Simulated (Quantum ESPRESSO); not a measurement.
# Al2W2O (Cmmm) in Quantum ESPRESSO: a series of runs

Aim: see how the results for Al2W2O move with the level of theory and the settings. Levels: PBEsol+D3, PBE. Tasks: single point.

All numbers are computed with Quantum ESPRESSO 7.5; they aren't measurements. Logs are shortened: lines on timing, memory, paths and dates and some standing lists are left out, and cuts for length are marked.

## (1) The structure

The structure is orthorhombic, space group Cmmm (No. 65). Conventional cell: a = 7.104 Å, b = 7.547 Å, c = 3.451 Å, α = 90.00°, β = 90.00°, γ = 90.00°. Al (site symmetry 2mm) has 1 Al at 1.69 Å as nearest neighbours. W (site symmetry m2m) is surrounded by 2 Al at 1.96 Å and 1 O at 2.00 Å. O (site symmetry mmm) has 2 W at 2.00 Å as nearest neighbours.

The cell was built by a generator and needn't be a form met in nature.

## (2) Single point, PBEsol+D3

Contents of run.py:

```python
import numpy as np
from ase.calculators.espresso import Espresso, EspressoProfile
from ase.io import read

atoms = read('Al2W2O.cif')

input_data = {
    'control': {'calculation': 'scf', 'prefix': 'pwscf', 'outdir': './tmp', 'tprnfor': True, 'tstress': True, 'disk_io': 'nowf', 'verbosity': 'high'},
    'system': {'ecutwfc': 45.0, 'ecutrho': 360.0, 'nbnd': 28, 'input_dft': 'pbesol', 'occupations': 'smearing', 'smearing': 'gaussian', 'degauss': 0.00734986, 'vdw_corr': 'grimme-d3', 'dftd3_version': 3},
    'electrons': {'conv_thr': 1e-09, 'electron_maxstep': 120, 'mixing_beta': 0.5},
}
pseudopotentials = {'O': 'o_pbe_v1.2.uspp.F.UPF', 'W': 'w_pbe_v1.2.uspp.F.UPF', 'Al': 'al_pbe_v1.uspp.F.UPF'}
profile = EspressoProfile(command='pw.x', pseudo_dir='pseudo')
dft = Espresso(profile=profile, input_data=input_data, pseudopotentials=pseudopotentials, kpts=(5, 5, 8), koffset=(0, 0, 0))
atoms.calc = dft

print(f'energy {atoms.get_potential_energy():.8f} eV')
print('forces (eV/A)')
print(np.round(atoms.get_forces(), 6))
print('stress (eV/A^3, Voigt)')
print(np.round(atoms.get_stress(), 8))
print(f'Fermi level {dft.get_fermi_level():.4f} eV')
```

Contents of Al2W2O.cif:

```cif
data_Al2W2O
_cell_length_a 5.18241487
_cell_length_b 5.18241487
_cell_length_c 3.45144943
_cell_angle_alpha 90.00000000
_cell_angle_beta 90.00000000
_cell_angle_gamma 93.46246917
_space_group_name_H-M_alt 'P1'
_space_group_name_Hall 'P 1'
_space_group_IT_number 1
loop_
_space_group_symop_operation_xyz
'x,y,z'
loop_
_atom_site_label
_atom_site_type_symbol
_atom_site_symmetry_multiplicity
_atom_site_Wyckoff_symbol
_atom_site_fract_x
_atom_site_fract_y
_atom_site_fract_z
_atom_site_occupancy
Al1 Al 1 a 0.3813830000 0.3813830000 0.0000000000 1
Al2 Al 1 a 0.6186170000 0.6186170000 0.0000000000 1
W1 W 1 a 0.7350852900 0.2649147100 0.0000000000 1
W2 W 1 a 0.2649147100 0.7350852900 0.0000000000 1
O1 O 1 a 0.0000000000 0.0000000000 0.0000000000 1
```

Potentials or basis: GBRV 1.5 PBE.

Command:

```sh
> OMP_NUM_THREADS=1 python run.py
```

What it wrote:

```text
energy -4917.86300673 eV
forces (eV/A)
[[-21.671059 -23.021905   0.      ]
 [ 21.671059  23.021905   0.      ]
 [ 17.964117 -16.910076   0.      ]
 [-17.964117  16.910076  -0.      ]
 [  0.         0.         0.      ]]
stress (eV/A^3, Voigt)
[-0.63766689 -0.61332837  0.1413017  -0.         -0.          0.20112151]
Fermi level 9.2386 eV
```

espresso.pwi:

```text
&CONTROL
   calculation      = 'scf'
   verbosity        = 'high'
   tstress          = .true.
   tprnfor          = .true.
   outdir           = './tmp'
   prefix           = 'pwscf'
   disk_io          = 'nowf'
   pseudo_dir       = 'pseudo'
/
&SYSTEM
   nbnd             = 28
   ecutwfc          = 45.0
   ecutrho          = 360.0
   occupations      = 'smearing'
   degauss          = 0.00734986
   smearing         = 'gaussian'
   input_dft        = 'pbesol'
   vdw_corr         = 'grimme-d3'
   dftd3_version    = 3
   ntyp             = 3
   nat              = 5
   ibrav            = 0
/
&ELECTRONS
   electron_maxstep = 120
   conv_thr         = 1e-09
   mixing_beta      = 0.5
/
&IONS
/
&CELL
/
&FCP
/
&RISM
/
ATOMIC_SPECIES
Al 26.9815385 al_pbe_v1.uspp.F.UPF
W 183.84 w_pbe_v1.2.uspp.F.UPF
O 15.999 o_pbe_v1.2.uspp.F.UPF

K_POINTS automatic
5 5 8  0 0 0

CELL_PARAMETERS angstrom
5.18241487000000 0.00000000000000 0.00000000000000
-0.31299045201032 5.17295475156583 0.00000000000000
0.00000000000000 0.00000000000000 3.45144943000000

ATOMIC_POSITIONS angstrom
Al 1.8571156928 1.9728770020 0.0000000000  
Al 3.0123087252 3.2000777495 0.0000000000  
W 3.7266011628 1.3703918079 0.0000000000  
W 1.1428232552 3.8025629437 0.0000000000  
O 0.0000000000 0.0000000000 0.0000000000
```

espresso.pwo:

```text
This program is part of the open-source Quantum ESPRESSO suite
     for quantum simulation of materials; please cite
         "P. Giannozzi et al., J. Phys.:Condens. Matter 21 395502 (2009);
         "P. Giannozzi et al., J. Phys.:Condens. Matter 29 465901 (2017);
         "P. Giannozzi et al., J. Chem. Phys. 152 154105 (2020);
     in publications or presentations arising from this work. More details at

Warning: card &CELL ignored
Warning: card &FCP ignored
Warning: card &RISM ignored

     IMPORTANT: XC functional enforced from input :
     Exchange-correlation= PBESOL
                           (   1   4  10   8   0   0   0)
     Any further DFT definition will be discarded
     Please, verify this is what you really want

     Message from routine setup:
     using ibrav=0 with symmetry is DISCOURAGED, use correct ibrav instead

     G-vector sticks info
     --------------------
     sticks:   dense  smooth     PW     G-vecs:    dense   smooth      PW
     Sum        2747    1363    411                72085    25441    4125

     Using Slab Decomposition

     bravais-lattice index     =            0
     lattice parameter (alat)  =       9.7933  a.u.
     unit-cell volume          =     624.4087 (a.u.)^3
     number of atoms/cell      =            5
     number of atomic types    =            3
     number of electrons       =        40.00
     number of Kohn-Sham states=           28
     kinetic-energy cutoff     =      45.0000  Ry
     charge density cutoff     =     360.0000  Ry
     scf convergence threshold =      1.0E-09
     mixing beta               =       0.5000
     number of iterations used =            8  plain     mixing
     Exchange-correlation= PBESOL
                           (   1   4  10   8   0   0   0)

     celldm(1)=   9.793345  celldm(2)=   0.000000  celldm(3)=   0.000000
     celldm(4)=   0.000000  celldm(5)=   0.000000  celldm(6)=   0.000000

     crystal axes: (cart. coord. in units of alat)
               a(1) = (   1.000000   0.000000   0.000000 )
               a(2) = (  -0.060395   0.998175   0.000000 )
               a(3) = (   0.000000   0.000000   0.665992 )

     reciprocal axes: (cart. coord. in units 2 pi/alat)
               b(1) = (  1.000000  0.060505 -0.000000 )
               b(2) = (  0.000000  1.001829  0.000000 )
               b(3) = (  0.000000 -0.000000  1.501518 )

     PseudoPot. # 1 for Al read from file:
     al_pbe_v1.uspp.F.UPF
     Pseudo is Ultrasoft + core correction, Zval =  3.0
     Generated by new atomic code, or converted to UPF format
     Using radial grid of  893 points,  3 beta functions with:
                l(1) =   0
                l(2) =   1
                l(3) =   2
     Q(r) pseudized with  8 coefficients,  rinner =    0.900   0.900   0.900
                                                       0.900   0.900
[... 440 lines left out ...]

          k = 0.0000 0.0000 0.0000 (  3193 PWs)   bands (ev):

   -64.0428 -64.0386 -28.9880 -28.9011 -28.4195 -28.3710 -28.2950 -28.2859
    -9.4851   1.6259   2.7076   3.2289   5.4652   5.5247   7.6449   7.6588
     7.7308   8.4417   8.5552   9.3886   9.8561   9.8706  10.3457  10.6469
    11.3198  13.2547  14.0917  14.6755
[... 833 lines left out ...]
     occupation numbers
     1.0000   1.0000   1.0000   1.0000   1.0000   1.0000   1.0000   1.0000
     1.0000   1.0000   1.0000   1.0000   1.0000   1.0000   1.0000   1.0000
     1.0000   1.0000   1.0000   0.2524   0.2362   0.0000   0.0000   0.0000
     0.0000   0.0000   0.0000   0.0000

     the Fermi energy is     9.2386 ev

!    total energy              =    -361.45629572 Ry
     estimated scf accuracy    <          6.3E-11 Ry
     smearing contrib. (-TS)   =      -0.00291062 Ry
     internal energy E=F+TS    =    -361.45338510 Ry

     The total energy is F=E-TS. E is the sum of the following terms:
     one-electron contribution =    -143.06526493 Ry
     hartree contribution      =      83.83690170 Ry
     xc contribution           =     -98.02348648 Ry
     ewald contribution        =    -204.12231077 Ry
     DFT-D3 Dispersion         =      -0.07922462 Ry

     convergence has been achieved in  12 iterations

     negative rho (up, down):  1.287E-01 0.000E+00

     Forces acting on atoms (cartesian axes, Ry/au):

     atom    1 type  1   force =    -0.84287008   -0.89540962    0.00000000
     atom    2 type  1   force =     0.84287008    0.89540962    0.00000000
     atom    3 type  2   force =     0.69869297   -0.65769729    0.00000000
     atom    4 type  2   force =    -0.69869297    0.65769729   -0.00000000
     atom    5 type  3   force =     0.00000000    0.00000000    0.00000000
     The non-local contrib.  to forces
     atom    1 type  1   force =    -0.73666122   -0.78257964    0.00000000
     atom    2 type  1   force =     0.73666122    0.78257964    0.00000000
     atom    3 type  2   force =    -0.18715490    0.17617103    0.00000000
     atom    4 type  2   force =     0.18715490   -0.17617103    0.00000000
     atom    5 type  3   force =     0.00000000    0.00000000    0.00000000
     The ionic contribution  to forces
     atom    1 type  1   force =    -2.76337110   -2.93562287   -0.00000000
     atom    2 type  1   force =     2.76337110    2.93562287    0.00000000
     atom    3 type  2   force =     0.22151294   -0.20851536    0.00000000
     atom    4 type  2   force =    -0.22151294    0.20851536   -0.00000000
     atom    5 type  3   force =    -0.00000000    0.00000000   -0.00000000
     The local contribution  to forces
     atom    1 type  1   force =     2.57536049    2.73589143   -0.00000000
     atom    2 type  1   force =    -2.57536049   -2.73589143    0.00000000
     atom    3 type  2   force =     0.64403689   -0.60625477    0.00000000
     atom    4 type  2   force =    -0.64403689    0.60625477    0.00000000
     atom    5 type  3   force =     0.00000000    0.00000000    0.00000000
     The core correction contribution to forces
     atom    1 type  1   force =     0.08160610    0.08669287    0.00000000
     atom    2 type  1   force =    -0.08160610   -0.08669287   -0.00000000
     atom    3 type  2   force =     0.01949981   -0.01835570    0.00000000
     atom    4 type  2   force =    -0.01949981    0.01835570    0.00000000
     atom    5 type  3   force =     0.00000000   -0.00000000    0.00000000
     The Hubbard contrib.    to forces
     atom    1 type  1   force =     0.00000000    0.00000000    0.00000000
     atom    2 type  1   force =     0.00000000    0.00000000    0.00000000
     atom    3 type  2   force =     0.00000000    0.00000000    0.00000000
     atom    4 type  2   force =     0.00000000    0.00000000    0.00000000
     atom    5 type  3   force =     0.00000000    0.00000000    0.00000000
     The SCF correction term to forces
     atom    1 type  1   force =    -0.00000133   -0.00000068    0.00000000
     atom    2 type  1   force =     0.00000133    0.00000068    0.00000000
     atom    3 type  2   force =     0.00002222   -0.00001201    0.00000000
     atom    4 type  2   force =    -0.00002222    0.00001201    0.00000000
     atom    5 type  3   force =    -0.00000000    0.00000000   -0.00000000

     DFT-D3 dispersion contribution to forces:
     atom    1 type  1   force =     0.00019698    0.00020926    0.00000000
     atom    2 type  1   force =    -0.00019698   -0.00020926   -0.00000000
     atom    3 type  2   force =     0.00077601   -0.00073048   -0.00000000
     atom    4 type  2   force =    -0.00077601    0.00073048   -0.00000000
     atom    5 type  3   force =    -0.00000000    0.00000000    0.00000000

     Total force =     2.205868     Total SCF correction =     0.000036

     DFT-D3 dispersion Force =     0.001561

     Computing stress (Cartesian axis) and pressure

     negative rho (up, down):  1.287E-01 0.000E+00
          total   stress  (Ry/bohr**3)                   (kbar)     P=      592.64
   0.00694507  -0.00219049   0.00000000         1021.65     -322.23        0.00
  -0.00219049   0.00667999   0.00000000         -322.23      982.66        0.00
   0.00000000   0.00000000  -0.00153897            0.00        0.00     -226.39

     kinetic stress (kbar)  18028.31    -56.87      0.00
                              -56.87  18021.43      0.00
                                0.00      0.00  17773.78

     local   stress (kbar)  -4291.69  14188.50     -0.00
                            14188.50  -2574.74     -0.00
                               -0.00     -0.00  14443.02

     nonloc. stress (kbar)  -5701.58     86.35      0.00
                               86.35  -5691.13      0.00
                                0.00      0.00  -5648.72

     hartree stress (kbar)   8495.55  -4551.26      0.00
                            -4551.26   7944.80      0.00
                                0.00      0.00   3310.88

     exc-cor stress (kbar)   8873.70    -10.21      0.00
                              -10.21   8872.47     -0.00
                                0.00     -0.00   8854.85

     corecor stress (kbar) -13618.13     25.20      0.00
                               25.20 -13615.08      0.00
                                0.00      0.00 -13555.27

     ewald   stress (kbar) -10744.61 -10002.24      0.00
                           -10002.24 -11954.98      0.00
                                0.00      0.00 -25389.79

     hubbard stress (kbar)      0.00      0.00      0.00
                                0.00      0.00      0.00
                                0.00      0.00      0.00

     DFT-D   stress (kbar)    -19.89     -1.71      0.00
                               -1.71    -20.10     -0.00
                                0.00      0.00    -15.15

     XDM     stress (kbar)      0.00      0.00      0.00
                                0.00      0.00      0.00
                                0.00      0.00      0.00

     dft-nl  stress (kbar)      0.00      0.00      0.00
                                0.00      0.00      0.00
                                0.00      0.00      0.00

     TS-vdW  stress (kbar)      0.00      0.00      0.00
                                0.00      0.00      0.00
                                0.00      0.00      0.00

     MDB     stress (kbar)      0.00      0.00      0.00
                                0.00      0.00      0.00
                                0.00      0.00      0.00

     3D-RISM stress (kbar)      0.00      0.00      0.00
                                0.00      0.00      0.00
                                0.00      0.00      0.00

=------------------------------------------------------------------------------=
   JOB DONE.
=------------------------------------------------------------------------------=
```

Run time: 1.7 min. Hardware: 1 thread of Intel Xeon 6975P-C (Granite Rapids), shared host; peak memory 0.61 GiB.

What came out:

| Item | Value |
| --- | --- |
| Free energy | -4917.8634 eV |
| Pressure | 59.3 GPa |
| Largest force | 31.617 eV/Å |
| Band gap on the k mesh | none (metal or under the smearing width) |

Forces in eV/Å, atoms in the order of the input:
```
Al  -21.671 -23.022   0.000
Al   21.671  23.022   0.000
W    17.964 -16.910   0.000
W   -17.964  16.910   0.000
O     0.000   0.000   0.000
```

Levels at points of the mesh, in eV from the Fermi level:
```tsv
k point	band 16	band 17	band 18	band 19	band 20	band 21	band 22	band 23	band 24	band 25
(0.00, 0.00, 0.00)	-1.58	-1.51	-0.80	-0.68	0.15	0.62	0.63	1.11	1.41	2.08
(0.00, 0.00, -0.50)	-1.34	-1.13	-1.00	-0.40	-0.12	1.60	1.93	2.16	2.53	2.73
```

Caveat: the potentials were made for another functional, which shifts forces and pressure; the pressure on the cell as given is tens of GPa; pairwise dispersion overbinds metals, which lowers pressure and volume. Spin-orbit coupling is left out, which matters for the levels of W.

## (3) Single point, PBE

Contents of run.py:

```python
import numpy as np
from ase.calculators.espresso import Espresso, EspressoProfile
from ase.io import read

atoms = read('Al2W2O.cif')

input_data = {
    'control': {'calculation': 'scf', 'prefix': 'pwscf', 'outdir': './tmp', 'tprnfor': True, 'tstress': True, 'disk_io': 'nowf'},
    'system': {'ecutwfc': 45.0, 'ecutrho': 360.0, 'nbnd': 28, 'input_dft': 'pbe', 'occupations': 'tetrahedra'},
    'electrons': {'conv_thr': 1e-09, 'electron_maxstep': 120, 'mixing_beta': 0.5},
}
pseudopotentials = {'O': 'o_lda_v1.2.uspp.F.UPF', 'W': 'w_lda_v1.2.uspp.F.UPF', 'Al': 'al_lda_v1.uspp.F.UPF'}
profile = EspressoProfile(command='pw.x', pseudo_dir='pseudo')
dft = Espresso(profile=profile, input_data=input_data, pseudopotentials=pseudopotentials, kpts=(5, 5, 8), koffset=(0, 0, 0))
atoms.calc = dft

print(f'energy {atoms.get_potential_energy():.8f} eV')
print('forces (eV/A)')
print(np.round(atoms.get_forces(), 6))
print('stress (eV/A^3, Voigt)')
print(np.round(atoms.get_stress(), 8))
print(f'Fermi level {dft.get_fermi_level():.4f} eV')
```

Al2W2O.cif is that of step 2.

Potentials or basis: GBRV 1.5 LDA.

Command:

```sh
> OMP_NUM_THREADS=1 python run.py
```

Wall time 83 s (1 thread of Intel Xeon 6975P-C (Granite Rapids), shared host); peak memory 0.61 GiB.

The run converged. Its results:

| Property | Result |
| --- | --- |
| Free energy | -4942.4751 eV |
| Pressure | 63.5 GPa |
| Largest force | 31.397 eV/Å |
| Band gap on the k mesh | none (metal or under the smearing width) |

Forces on the atoms (eV/Å):
```
Al  -21.520 -22.862   0.000
Al   21.520  22.862   0.000
W    17.895 -16.845   0.000
W   -17.895  16.845   0.000
O     0.000   0.000   0.000
```

Stress tensor (GPa, compression positive):
```
106.75 -33.30   0.00
-33.30 102.72   0.00
  0.00   0.00 -19.12
```

Levels at points of the mesh, in eV from the Fermi level:
| k point | band 17 | band 18 | band 19 | band 20 | band 21 | band 22 | band 23 | band 24 |
| --- | --- | --- | --- | --- | --- | --- | --- | --- |
| (0.00, 0.00, 0.00) | -1.52 | -0.82 | -0.70 | 0.17 | 0.64 | 0.67 | 1.03 | 1.42 |
| (0.00, 0.00, -0.50) | -1.10 | -1.01 | -0.40 | -0.10 | 1.52 | 1.93 | 2.16 | 2.53 |

Caveat: the potentials were made for another functional, which shifts forces and pressure; the pressure on the cell as given is tens of GPa. The run has no spin-orbit coupling, so splittings on W are missing.
